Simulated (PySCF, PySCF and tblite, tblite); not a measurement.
# C6H10O2: a path driven as rotation about a bond, and NMR exchange

Aim: the barrier and rate of rotation about a bond in C6H10O2 (`COC1=CCCCO1`), and what it does to NMR lines.

Programs: PySCF 2.14.0 with density-fitted response routines of our own, and tblite 0.8.0. All values are computed, except where a source is named. Atoms count from 0 throughout.

## 1. The molecule as given

18 atoms, charge 0, multiplicity 1; geometry from: force field or distance geometry start.

Bonds of the start (Å): C0–H10 1.09, C0–H8 1.09, C0–H9 1.10, C0–O1 1.44, C2–C3 1.36, C2–O7 1.38, C3–C4 1.50, C3–H11 1.07, C4–C5 1.51, C4–H12 1.10, C4–H13 1.10, C5–C6 1.52, C5–H14 1.11, C5–H15 1.09, C6–H16 1.09, C6–H17 1.10, C6–O7 1.44, O1–C2 1.38.

## 2. GFN2-xTB relaxation, start minimum

Job settings and geometry (Å):

```
{"job": {"xc": "GFN2-xTB", "basis": "xTB", "kind": "relax"}, "charge": 0, "multiplicity": 1}
C      2.956800     0.060700     0.456600
O      2.028300     0.768000    -0.387900
C      0.728500     0.351900    -0.218000
C     -0.220800     1.015400    -0.929500
C     -1.681100     0.711000    -0.802000
C     -1.968500    -0.212400     0.364000
C     -0.873600    -1.265300     0.446200
O      0.425300    -0.680500     0.642900
H      3.953800     0.462100     0.273000
H      2.708100     0.218000     1.520100
H      2.959800    -1.006300     0.213400
H      0.076500     1.803900    -1.590800
H     -2.248300     1.645800    -0.678400
H     -2.011700     0.246600    -1.746100
H     -1.971100     0.386200     1.294500
H     -2.953500    -0.672100     0.273800
H     -0.854100    -1.892500    -0.446800
H     -1.063400    -1.934000     1.303200
```

Command:

```
$ OMP_NUM_THREADS=1 python ens_run.py task.json out
```

One launch serves the whole session.

Standard output:

```text
step      E/eV     max force
  0    -709.20656    1.985
  1    -709.26769    1.668
  2    -709.30234    0.389
  3    -709.31888    0.352
  4    -709.33561    0.308
  5    -709.34748    0.309
  6    -709.35659    0.213
  7    -709.36032    0.147
  8    -709.36213    0.096
  9    -709.36303    0.064
 10    -709.36359    0.047
 11    -709.36405    0.057
 12    -709.36462    0.061
 13    -709.36529    0.057
 14    -709.36603    0.064
 15    -709.36680    0.071
 16    -709.36764    0.074
 17    -709.36847    0.067
 18    -709.36922    0.068
 19    -709.36989    0.078
 20    -709.37056    0.072
 21    -709.37119    0.056
 22    -709.37164    0.041
 23    -709.37193    0.036
 24    -709.37217    0.037
 25    -709.37242    0.040
 26    -709.37262    0.031
 27    -709.37273    0.019
 28    -709.37280    0.020
 29    -709.37286    0.023
 30    -709.37291    0.017
 31    -709.37294    0.012
 32    -709.37297    0.014
 33    -709.37302    0.020
 34    -709.37309    0.027
 35    -709.37319    0.026
 36    -709.37329    0.020
 37    -709.37337    0.018
 38    -709.37344    0.019
 39    -709.37350    0.022
 40    -709.37355    0.020
 41    -709.37358    0.015
 42    -709.37361    0.013
 43    -709.37363    0.011
 44    -709.37364    0.010
 45    -709.37365    0.007
 46    -709.37366    0.008
 47    -709.37367    0.009
 48    -709.37368    0.008
 49    -709.37369    0.009
 50    -709.37370    0.011
 51    -709.37371    0.013
 52    -709.37373    0.011
 53    -709.37374    0.008
 54    -709.37375    0.009
 55    -709.37376    0.014
 56    -709.37377    0.014
 57    -709.37379    0.011
 58    -709.37380    0.010
 59    -709.37382    0.009
 60    -709.37383    0.013
 61    -709.37385    0.014
 62    -709.37387    0.011
 63    -709.37388    0.008
 64    -709.37389    0.006
 65    -709.37389    0.007
 66    -709.37390    0.006
 67    -709.37390    0.006
 68    -709.37391    0.006
 69    -709.37391    0.007
 70    -709.37392    0.009
 71    -709.37393    0.009
 72    -709.37394    0.007
 73    -709.37395    0.006
 74    -709.37396    0.005
 75    -709.37396    0.007
 76    -709.37397    0.008
 77    -709.37398    0.007
 78    -709.37399    0.009
 79    -709.37400    0.009
 80    -709.37401    0.007
 81    -709.37402    0.005
 82    -709.37402    0.003
 83    -709.37403    0.002
```

Relaxing gained 0.167 eV and moved the atoms by 0.08 Å on average (rms).

## 3. Relaxed scan, rotation

Job settings and geometry (Å):

```
{"job": {"xc": "GFN2-xTB", "basis": "xTB", "coordinate": [["t", [3, 2, 1, 0], 0.5], ["t", [7, 2, 1, 0], 0.5]], "kind": "drive"}, "charge": 0, "multiplicity": 1}
C      2.910847     0.025975     0.483065
O      1.992869     0.768882    -0.291758
C      0.689280     0.390554    -0.237296
C     -0.238581     1.039848    -0.938067
C     -1.695474     0.690234    -0.845515
C     -1.926163    -0.177141     0.389395
C     -0.838868    -1.244528     0.439928
O      0.448930    -0.676474     0.579424
H      3.881372     0.483022     0.300289
H      2.668125     0.081371     1.547357
H      2.930920    -1.023945     0.178940
H      0.065161     1.856042    -1.568356
H     -2.290762     1.603901    -0.782796
H     -2.016725     0.155326    -1.746350
H     -1.856685     0.436584     1.289357
H     -2.906648    -0.652559     0.364947
H     -0.869510    -1.847465    -0.477789
H     -0.956848    -1.903308     1.303568
```

Standard output:

```text
point  coordinate     E/eV
  0    104.900     -709.36568
  1    119.800     -709.34373
  2    134.700     -709.31196
  3    149.800     -709.27761
  4    164.700     -709.24076
  5    179.800     -709.20591
  6    194.900     -709.18405
  7    210.100     -709.17818
  8    225.400     -709.20273
  9    240.400     -709.24482
 10    255.200     -709.27680
 11    270.100     -709.29615
```

The highest point is number 7, 4.3 kcal/mol above the first.

## 4. Nudged elastic band, leg 1

The job, as its differences from that of step 3:

```diff
@@ -1,2 +1,2 @@
-{"job": {"xc": "GFN2-xTB", "basis": "xTB", "coordinate": [["t", [3, 2, 1, 0], 0.5], ["t", [7, 2, 1, 0], 0.5]], "kind": "drive"}, "charge": 0, "multiplicity": 1}
+{"job": {"xc": "GFN2-xTB", "basis": "xTB", "kind": "neb"}, "charge": 0, "multiplicity": 1}
 C      2.910847     0.025975     0.483065
```

Standard output:

```text
image   E - E0 / eV
  0       0.0000
  1       0.0523
  2       0.1102
  3       0.1820
  4       0.1961
  5       0.1292
  6       0.0761
```

The highest point is number 4, 4.5 kcal/mol above the first.

## 5. Saddle search, leg 1

Job settings and geometry (Å):

```
{"job": {"xc": "GFN2-xTB", "basis": "xTB", "kind": "saddle"}, "charge": 0, "multiplicity": 1}
C      2.962819     0.289003    -0.042092
O      1.909028     0.494775     0.876559
C      0.640614     0.208552     0.452596
C      0.059081     0.706585    -0.635913
C     -1.375257     0.425378    -0.977100
C     -2.092790    -0.100920     0.261569
C     -1.208190    -1.153584     0.921681
O      0.033174    -0.623416     1.345618
H      3.844544     0.729608     0.419355
H      3.140484    -0.778927    -0.210836
H      2.772122     0.775146    -1.001674
H      0.612471     1.354403    -1.293369
H     -1.856166     1.339455    -1.332240
H     -1.433169    -0.309313    -1.787628
H     -2.257807     0.716697     0.965071
H     -3.056634    -0.538952     0.003202
H     -1.018411    -1.973535     0.214524
H     -1.675913    -1.560953     1.820675
```

Standard output:

```text
step      E/eV     max force
  0    -709.17792   0.0441
  1    -709.17925   0.1305
  2    -709.17922   0.0297
  3    -709.17978   0.0561
  4    -709.18003   0.0902
  5    -709.18044   0.0451
  6    -709.18047   0.0190
  7    -709.18047   0.0024
lowest wavenumbers (cm-1): -79.0 108.9 145.3 182.9 253.9 327.0
```

Point group C1; 1 imaginary mode, 79i cm⁻¹, carried by C0, O1, H9, H10. Steps downhill from it reached both ends.

## 6. Shieldings, start: PBE0/pcSseg-1

Job settings and geometry (Å):

```
{"job": {"kind": "nmr", "xc": "PBE0", "basis": "pcSseg-1", "pop": false}, "charge": 0, "multiplicity": 1}
C      2.910847     0.025975     0.483065
O      1.992869     0.768882    -0.291758
C      0.689280     0.390554    -0.237296
C     -0.238581     1.039848    -0.938067
C     -1.695474     0.690234    -0.845515
C     -1.926163    -0.177141     0.389395
C     -0.838868    -1.244528     0.439928
O      0.448930    -0.676474     0.579424
H      3.881372     0.483022     0.300289
H      2.668125     0.081371     1.547357
H      2.930920    -1.023945     0.178940
H      0.065161     1.856042    -1.568356
H     -2.290762     1.603901    -0.782796
H     -2.016725     0.155326    -1.746350
H     -1.856685     0.436584     1.289357
H     -2.906648    -0.652559     0.364947
H     -0.869510    -1.847465    -0.477789
H     -0.956848    -1.903308     1.303568
```

Standard output:

```text
coarse grid: 14888 points
cycle   1  E = -384.4230500412  dE =  1.264e+00  |g| = 6.927e-01  |ddm| = 3.755e+00
cycle   2  E = -384.3729897287  dE =  5.006e-02  |g| = 8.836e-01  |ddm| = 1.038e+00
cycle   3  E = -384.5148399923  dE = -1.419e-01  |g| = 7.468e-02  |ddm| = 5.708e-01
cycle   4  E = -384.5157706944  dE = -9.307e-04  |g| = 2.999e-02  |ddm| = 7.169e-02
cycle   5  E = -384.5159659357  dE = -1.952e-04  |g| = 8.035e-03  |ddm| = 2.972e-02
cycle   6  E = -384.5159763154  dE = -1.038e-05  |g| = 4.074e-03  |ddm| = 9.226e-03
cycle   7  E = -384.5159800670  dE = -3.752e-06  |g| = 5.743e-04  |ddm| = 3.873e-03
final grid: 143384 points
cycle   8  E = -384.5859823559  dE = -3.312e-05  |g| = 1.376e-02  |ddm| = 2.913e-02
cycle   9  E = -384.5859410984  dE =  4.126e-05  |g| = 2.042e-02  |ddm| = 2.020e-02
cycle  10  E = -384.5860172840  dE = -7.619e-05  |g| = 2.076e-03  |ddm| = 1.320e-02
cycle  11  E = -384.5860183186  dE = -1.035e-06  |g| = 3.215e-04  |ddm| = 2.067e-03
cycle  12  E = -384.5860183378  dE = -1.922e-08  |g| = 1.371e-04  |ddm| = 3.537e-04
cycle  13  E = -384.5860183420  dE = -4.197e-09  |g| = 2.878e-05  |ddm| = 1.156e-04
cycle  14  E = -384.5860183421  dE = -1.427e-10  |g| = 1.056e-05  |ddm| = 2.724e-05
converged SCF energy = -384.5860183421

GIAO shielding tensors (ppm)
atom      isotropic    diamagn.    paramagn.     s11        s22        s33       span
  0 C      133.166     243.581    -110.415    106.848    113.776    178.873     72.025
  1 O      238.884     396.213    -157.329    157.578    243.234    315.840    158.262
  2 C       20.153     253.027    -232.873    -74.995     56.918     78.537    153.533
  3 C      112.406     255.175    -142.769     52.123    124.310    160.786    108.663
  4 C      162.865     246.516     -83.651    156.051    162.383    170.161     14.110
  5 C      160.891     249.203     -88.313    152.887    159.513    170.272     17.385
  6 C      116.839     243.875    -127.036     89.930    105.756    154.830     64.901
  7 O      224.246     402.960    -178.714    136.978    241.471    294.288    157.310
  8 H       28.151      27.334       0.816     24.182     26.155     34.115      9.933
  9 H       27.987      29.483      -1.496     24.021     26.166     33.773      9.752
 10 H       27.958      29.401      -1.443     23.972     26.222     33.681      9.709
 11 H       27.668      32.186      -4.518     23.526     29.389     30.090      6.564
 12 H       29.619      29.106       0.513     24.960     27.207     36.690     11.730
 13 H       29.378      29.442      -0.064     24.983     26.984     36.165     11.182
 14 H       29.983      30.878      -0.895     26.390     27.657     35.903      9.512
 15 H       30.215      29.126       1.090     25.899     27.853     36.894     10.995
 16 H       27.756      30.455      -2.699     22.804     27.251     33.213     10.409
 17 H       27.285      29.585      -2.300     22.411     27.162     32.281      9.869
```

Wall time 21 s (1 thread of Arm Neoverse V2, shared host); peak memory 0.97 GiB.

In short: HOMO -5.67 eV, LUMO 1.29 eV; dipole 1.78 D.

(Part 1 of 2 ends here.)
